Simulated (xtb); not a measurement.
# GFN-FF run of C2H10AlAsS (SMILES CS[CH2][AlH2-][AsH3+])

What is the energy change on altering one bond length of C2H10AlAsS at GFN-FF? 

The results are computed with xtb 6.7.1.

16 further runs of the same task are left out: 16 set aside as unsound or not needed.

## Step 1: Starting point

C2H10AlAsS: 15 atoms, total charge 0, spin state singlet. As SMILES, `CS[CH2][AlH2-][AsH3+]`. Geometry: a GFN2-xTB relaxation, a rough one for these elements and not checked as a minimum. This is one conformer, not always the lowest.

Bond lengths: C1–S2 1.824 Å, S2–C3 1.849 Å, C3–Al4 2.014 Å, Al4–As5 2.628 Å, C1–H6 1.086 Å, C1–H7 1.085 Å, C1–H8 1.093 Å, C3–H9 1.100 Å, C3–H10 1.093 Å, Al4–H11 1.559 Å, Al4–H12 1.558 Å, As5–H13 1.501 Å, As5–H14 1.498 Å, As5–H15 1.483 Å. Some angles: C1–S2–C3 100.5°, S2–C3–Al4 91.4°, C3–Al4–As5 95.4°, S2–C1–H6 109.0°, S2–C1–H7 107.0°, S2–C1–H8 110.0°, S2–C3–H9 105.8°, S2–C3–H10 107.0°, Al4–C3–H9 113.9°, Al4–C3–H10 128.1°.

## Step 2: Energy and gradient at GFN-FF

Contents of struc.xyz:

```xyz
15

C     -1.26266000     1.57552000     1.04148000
S     -0.95231000    -0.21510000     1.19530000
C     -1.45203000    -0.79065000    -0.48922000
Al     0.25558000    -1.83835000    -0.69125000
As     1.84972000     0.24129000    -0.48648000
H     -2.30321000     1.73283000     0.77353000
H     -1.06002000     2.01804000     2.01159000
H     -0.60000000     2.00535000     0.28610000
H     -1.49596000     0.11320000    -1.11376000
H     -2.47190000    -1.17403000    -0.40574000
H      0.71061000    -2.65600000     0.55592000
H      0.88017000    -2.22305000    -2.06585000
H      2.21550000     1.38984000     0.40774000
H      3.03516000     0.51497000    -1.35963000
H      2.65134000    -0.69386000     0.34028000
```

Run with:

```bash
xtb struc.xyz --grad --gfnff -P 1 > xtb.out 2> xtb.err
```

Output:

```text
* xtb version 6.7.1
   ID    Z sym.   atoms
    1    6 C      1, 3
    2   16 S      2
    3   13 Al     4
    4   33 As     5
    5    1 H      6-15

           -------------------------------------------------
          |                Calculation Setup                |
           -------------------------------------------------

          program call               : xtb struc.xyz --grad --gfnff -P 1
          coordinate file            : struc.xyz
          omp threads                :                     1

          ==================== Thresholds ====================
          CN  :   150.00000
          rep :   500.00000
          disp:  2500.00000
          HB1 :   250.00000
          HB2 :   450.00000

          Pauling EN used:
          Z : 1  EN :  2.20
          Z : 6  EN :  2.55
          Z :13  EN :  1.61
          Z :16  EN :  2.58
          Z :33  EN :  2.18
          electric field strengths (au): 0.000

           -------------------------------------------------
          |           Force Field Initialization            |
           -------------------------------------------------

          distances ...
          ----------------------------------------
          generating topology and atomic info file ...
          pair mat ...
          computing topology distances matrix with Floyd-Warshall algo ...
          making topology EEQ charges ...
          #fragments for EEQ constrain: 1
          ----------------------------------------
          generating topology and atomic info file ...
          pair mat ...
          computing topology distances matrix with Floyd-Warshall algo ...
          making topology EEQ charges ...
          #fragments for EEQ constrain: 1
          rings ...
          # BATM   118
          # H in HB   5

  atom   neighbors  erfCN metchar sp-hybrid imet pi  qest     coordinates
    1  C       4    3.48   0.00         3    0    0  -0.051   -2.386082    2.977301    1.968112
    2  S       3    2.54   0.00         3    0    0  -0.075   -1.799605   -0.406480    2.258790
    3  C       4    3.47   0.00         3    0    0  -0.054   -2.743939   -1.494112   -0.924492
    4  Al      5    3.77   0.17         3    1    0   0.100    0.482976   -3.473978   -1.306273
    5  As      4    3.48   0.01         3    0    0   0.007    3.495464    0.455972   -0.919314
    6  H       1    0.97   0.00         0    0    0   0.023   -4.352436    3.274574    1.461760
    7  H       1    0.97   0.00         0    0    0   0.023   -2.003147    3.813543    3.801354
    8  H       1    0.97   0.00         0    0    0   0.023   -1.133836    3.789562    0.540651
    9  H       1    0.97   0.01         0    0    0   0.021   -2.826955    0.213917   -2.104701
   10  H       1    0.97   0.00         0    0    0   0.021   -4.671214   -2.218595   -0.766737
   11  H       1    0.96   0.01         0    0    0  -0.015    1.342858   -5.019113    1.050537
   12  H       1    0.96   0.01         0    0    0  -0.015    1.663280   -4.200956   -3.903891
   13  H       1    0.97   0.00         0    0    0  -0.002    4.186688    2.626417    0.770517
   14  H       1    0.97   0.00         0    0    0  -0.002    5.735621    0.973152   -2.569328
   15  H       1    0.97   0.00         0    0    0  -0.002    5.010306   -1.311205    0.643036

          #atoms :   15
          #bonds :   15
          #angl  :   31
          #tors  :   42
          #nmol  :   1
          #optfrag :   1
           -------------------------------------------------
          |                   G F N - F F                   |
          |          A general generic force-field          |
          |                  Version 1.0.3                  |
           -------------------------------------------------
          Number of HB bonds (bound hydrogen)     12
          Number of HB bonds (unbound hydrogen)   18
          Number of XB bonds                      0

 E+G (total)                   0 d,  0 h,  0 min,  0.000 sec
 distance/D3 list               ...        0 min,  0.000 sec (  0.769%)
 non bonded repulsion           ...        0 min,  0.000 sec ( 14.371%)
 dCN                            ...        0 min,  0.000 sec (  4.852%)
 EEQ energy and q               ...        0 min,  0.000 sec (  9.579%)
 D3                             ...        0 min,  0.000 sec ( 13.145%)
 EEQ gradient                   ...        0 min,  0.000 sec (  4.516%)
 bonds                          ...        0 min,  0.000 sec (  8.216%)
 bend and torsion               ...        0 min,  0.000 sec ( 14.793%)
 bonded ATM                     ...        0 min,  0.000 sec (  8.450%)
 HB/XB (incl list setup)        ...        0 min,  0.000 sec ( 17.095%)

         :::::::::::::::::::::::::::::::::::::::::::::::::::::
         ::                     SUMMARY                     ::
         :::::::::::::::::::::::::::::::::::::::::::::::::::::
         :: total energy              -1.466771188345 Eh    ::
         :: gradient norm              0.069511902505 Eh/a0 ::
         ::.................................................::
         :: bond energy               -1.539909341222 Eh    ::
         :: angle energy               0.018888427237 Eh    ::
         :: torsion energy             0.005281399292 Eh    ::
         :: repulsion energy           0.064659414142 Eh    ::
         :: electrostat energy        -0.005642798782 Eh    ::
         :: dispersion energy         -0.009448167882 Eh    ::
         :: HB energy                  0.000000000000 Eh    ::
         :: XB energy                  0.000000000000 Eh    ::
         :: bonded atm energy         -0.000600121130 Eh    ::
         :: external energy            0.000000000000 Eh    ::
         :: add. restraining           0.000000000000 Eh    ::
         :: total charge               0.000000000000 e     ::
         :::::::::::::::::::::::::::::::::::::::::::::::::::::

           -------------------------------------------------
          |                Property Printout                |
           -------------------------------------------------

molecular dipole:
                 x           y           z       tot (Debye)
 q only:        0.072       0.018      -0.246       0.653

           -------------------------------------------------
          | TOTAL ENERGY               -1.466771188345 Eh   |
          | GRADIENT NORM               0.069511902505 Eh/α |
           -------------------------------------------------
########################################################################
[WARNING] Runtime exception occurred
-1- gfnff_setup: Could not read topology file.
########################################################################

------------------------------------------------------------------------
------------------------------------------------------------------------
 total:
 * wall-time:     0 d,  0 h,  0 min,  0.003 sec
 *  cpu-time:     0 d,  0 h,  0 min,  0.003 sec
 * ratio c/w:     0.999 speedup
 SCF:
 * wall-time:     0 d,  0 h,  0 min,  0.000 sec
 *  cpu-time:     0 d,  0 h,  0 min,  0.000 sec
 * ratio c/w:     0.997 speedup
```

Standard error:

```text
normal termination of xtb
```

Wall time 0.03 s (1 thread of Intel Xeon Platinum 8488C (Sapphire Rapids), shared host).

## Step 3: The distorted shape

Contents of .CHRG:

```
0
```

Contents of .UHF:

```
0
```

Contents of start.xyz:

```xyz
15

C     -1.38292     1.71581     0.91745
S     -1.07257    -0.07481     1.07127
C     -1.57229    -0.65036    -0.61325
Al     0.13532    -1.69806    -0.81528
As     1.72946     0.38158    -0.61051
H     -2.42347     1.87312     0.64950
H     -1.18028     2.15833     1.88756
H     -0.72026     2.14564     0.16207
H     -1.61622     0.25349    -1.23779
H     -2.59216    -1.03374    -0.52977
H      0.59035    -2.51571     0.43189
H      0.75991    -2.08276    -2.18988
H      2.09524     1.53013     0.28371
H      2.91490     0.65526    -1.48366
H      2.65134    -0.69386     0.34028
```

Run with:

```bash
xtb start.xyz --grad --gff -P 1 > run.log 2> xtb.err
```

Output:

```text
* xtb version 6.7.1
   ID    Z sym.   atoms
    1    6 C      1, 3
    2   16 S      2
    3   13 Al     4
    4   33 As     5
    5    1 H      6-15

           -------------------------------------------------
          |                Calculation Setup                |
           -------------------------------------------------

          program call               : xtb start.xyz --grad --gff -P 1
          coordinate file            : start.xyz
          omp threads                :                     1

          charge from .CHRG file: 0

          ==================== Thresholds ====================
          CN  :   150.00000
          rep :   500.00000
          disp:  2500.00000
          HB1 :   250.00000
          HB2 :   450.00000

          Pauling EN used:
          Z : 1  EN :  2.20
          Z : 6  EN :  2.55
          Z :13  EN :  1.61
          Z :16  EN :  2.58
          Z :33  EN :  2.18
          electric field strengths (au): 0.000

           -------------------------------------------------
          |           Force Field Initialization            |
           -------------------------------------------------

          distances ...
          ----------------------------------------
          generating topology and atomic info file ...
          pair mat ...
          computing topology distances matrix with Floyd-Warshall algo ...
          making topology EEQ charges ...
          #fragments for EEQ constrain: 1
          ----------------------------------------
          generating topology and atomic info file ...
          pair mat ...
          computing topology distances matrix with Floyd-Warshall algo ...
          making topology EEQ charges ...
          #fragments for EEQ constrain: 1
          rings ...
          # BATM   118
          # H in HB   5

  atom   neighbors  erfCN metchar sp-hybrid imet pi  qest     coordinates
    1  C       4    3.48   0.00         3    0    0  -0.051   -2.613340    3.242411    1.733729
    2  S       3    2.54   0.00         3    0    0  -0.075   -2.026864   -0.141370    2.024407
    3  C       4    3.47   0.00         3    0    0  -0.054   -2.971197   -1.229002   -1.158875
    4  Al      5    3.77   0.17         3    1    0   0.100    0.255718   -3.208868   -1.540656
    5  As      4    3.44   0.02         3    0    0   0.007    3.268206    0.721082   -1.153697
    6  H       1    0.97   0.00         0    0    0   0.023   -4.579695    3.539684    1.227377
    7  H       1    0.97   0.00         0    0    0   0.023   -2.230406    4.078653    3.566971
    8  H       1    0.97   0.00         0    0    0   0.023   -1.361094    4.054672    0.306268
    9  H       1    0.97   0.01         0    0    0   0.021   -3.054213    0.479027   -2.339084
   10  H       1    0.97   0.00         0    0    0   0.021   -4.898472   -1.953485   -1.001120
   11  H       1    0.96   0.01         0    0    0  -0.015    1.115600   -4.754003    0.816154
   12  H       1    0.96   0.01         0    0    0  -0.015    1.436022   -3.935846   -4.138273
   13  H       1    0.97   0.00         0    0    0  -0.002    3.959430    2.891527    0.536134
   14  H       1    0.97   0.00         0    0    0  -0.002    5.508363    1.238262   -2.803711
   15  H       1    0.90   0.03         0    0    0  -0.002    5.010306   -1.311205    0.643036

          #atoms :   15
          #bonds :   15
          #angl  :   31
          #tors  :   42
          #nmol  :   1
          #optfrag :   1
           -------------------------------------------------
          |                   G F N - F F                   |
          |          A general generic force-field          |
          |                  Version 1.0.3                  |
           -------------------------------------------------
          Number of HB bonds (bound hydrogen)     12
          Number of HB bonds (unbound hydrogen)   18
          Number of XB bonds                      0

 E+G (total)                   0 d,  0 h,  0 min,  0.000 sec
 distance/D3 list               ...        0 min,  0.000 sec (  0.887%)
 non bonded repulsion           ...        0 min,  0.000 sec ( 12.473%)
 dCN                            ...        0 min,  0.000 sec (  4.480%)
 EEQ energy and q               ...        0 min,  0.000 sec ( 10.663%)
 D3                             ...        0 min,  0.000 sec ( 12.534%)
 EEQ gradient                   ...        0 min,  0.000 sec (  3.963%)
 bonds                          ...        0 min,  0.000 sec (  8.885%)
 bend and torsion               ...        0 min,  0.000 sec ( 15.148%)
 bonded ATM                     ...        0 min,  0.000 sec (  8.535%)
 HB/XB (incl list setup)        ...        0 min,  0.000 sec ( 17.975%)

         :::::::::::::::::::::::::::::::::::::::::::::::::::::
         ::                     SUMMARY                     ::
         :::::::::::::::::::::::::::::::::::::::::::::::::::::
         :: total energy              -1.458979054191 Eh    ::
         :: gradient norm              0.095167599293 Eh/a0 ::
         ::.................................................::
         :: bond energy               -1.527753854617 Eh    ::
         :: angle energy               0.018238032443 Eh    ::
         :: torsion energy             0.005256165153 Eh    ::
         :: repulsion energy           0.060938752764 Eh    ::
         :: electrostat energy        -0.005644303840 Eh    ::
         :: dispersion energy         -0.009425671714 Eh    ::
         :: HB energy                  0.000000000000 Eh    ::
         :: XB energy                  0.000000000000 Eh    ::
         :: bonded atm energy         -0.000588174380 Eh    ::
         :: external energy            0.000000000000 Eh    ::
         :: add. restraining           0.000000000000 Eh    ::
         :: total charge              -0.000000000000 e     ::
         :::::::::::::::::::::::::::::::::::::::::::::::::::::

           -------------------------------------------------
          |                Property Printout                |
           -------------------------------------------------

molecular dipole:
                 x           y           z       tot (Debye)
 q only:        0.074       0.017      -0.245       0.653

           -------------------------------------------------
          | TOTAL ENERGY               -1.458979054191 Eh   |
          | GRADIENT NORM               0.095167599293 Eh/α |
           -------------------------------------------------
########################################################################
[WARNING] Runtime exception occurred
-1- gfnff_setup: Could not read topology file.
########################################################################

------------------------------------------------------------------------
------------------------------------------------------------------------
 total:
 * wall-time:     0 d,  0 h,  0 min,  0.004 sec
 *  cpu-time:     0 d,  0 h,  0 min,  0.004 sec
 * ratio c/w:     1.000 speedup
 SCF:
 * wall-time:     0 d,  0 h,  0 min,  0.001 sec
 *  cpu-time:     0 d,  0 h,  0 min,  0.001 sec
 * ratio c/w:     0.999 speedup
```

Standard error:

```text
normal termination of xtb
```

Wall time 0.026 s (1 thread of Intel Xeon Platinum 8488C (Sapphire Rapids), shared host).

## Step 4: Outcome

Level: GFN-FF.

```
                                                           quantity          value
                        first shape: steric energy (arbitrary zero)    -1.46677 Eh
                   first shape: dipole moment (from atomic charges)         0.65 D
                                     first shape: dispersion energy  -24.81 kJ/mol
                              first shape: largest force on an atom     2.524 eV/Å
                    distorted shape: steric energy (arbitrary zero)    -1.45898 Eh
               distorted shape: dipole moment (from atomic charges)         0.65 D
                                 distorted shape: dispersion energy  -24.75 kJ/mol
                          distorted shape: largest force on an atom     2.611 eV/Å
energy change with the As5–H15 bond stretched from 1.483 to 1.706 Å       0.212 eV
```

What this shows: With the As5–H15 bond stretched from 1.483 to 1.706 Å the energy rises by 0.21 eV (20.5 kJ/mol). The first shape isn't relaxed at this level, so the change isn't measured from a minimum. The largest force (first shape) is 2.52 eV/Å: the shape isn't a stationary point for this species at this level.
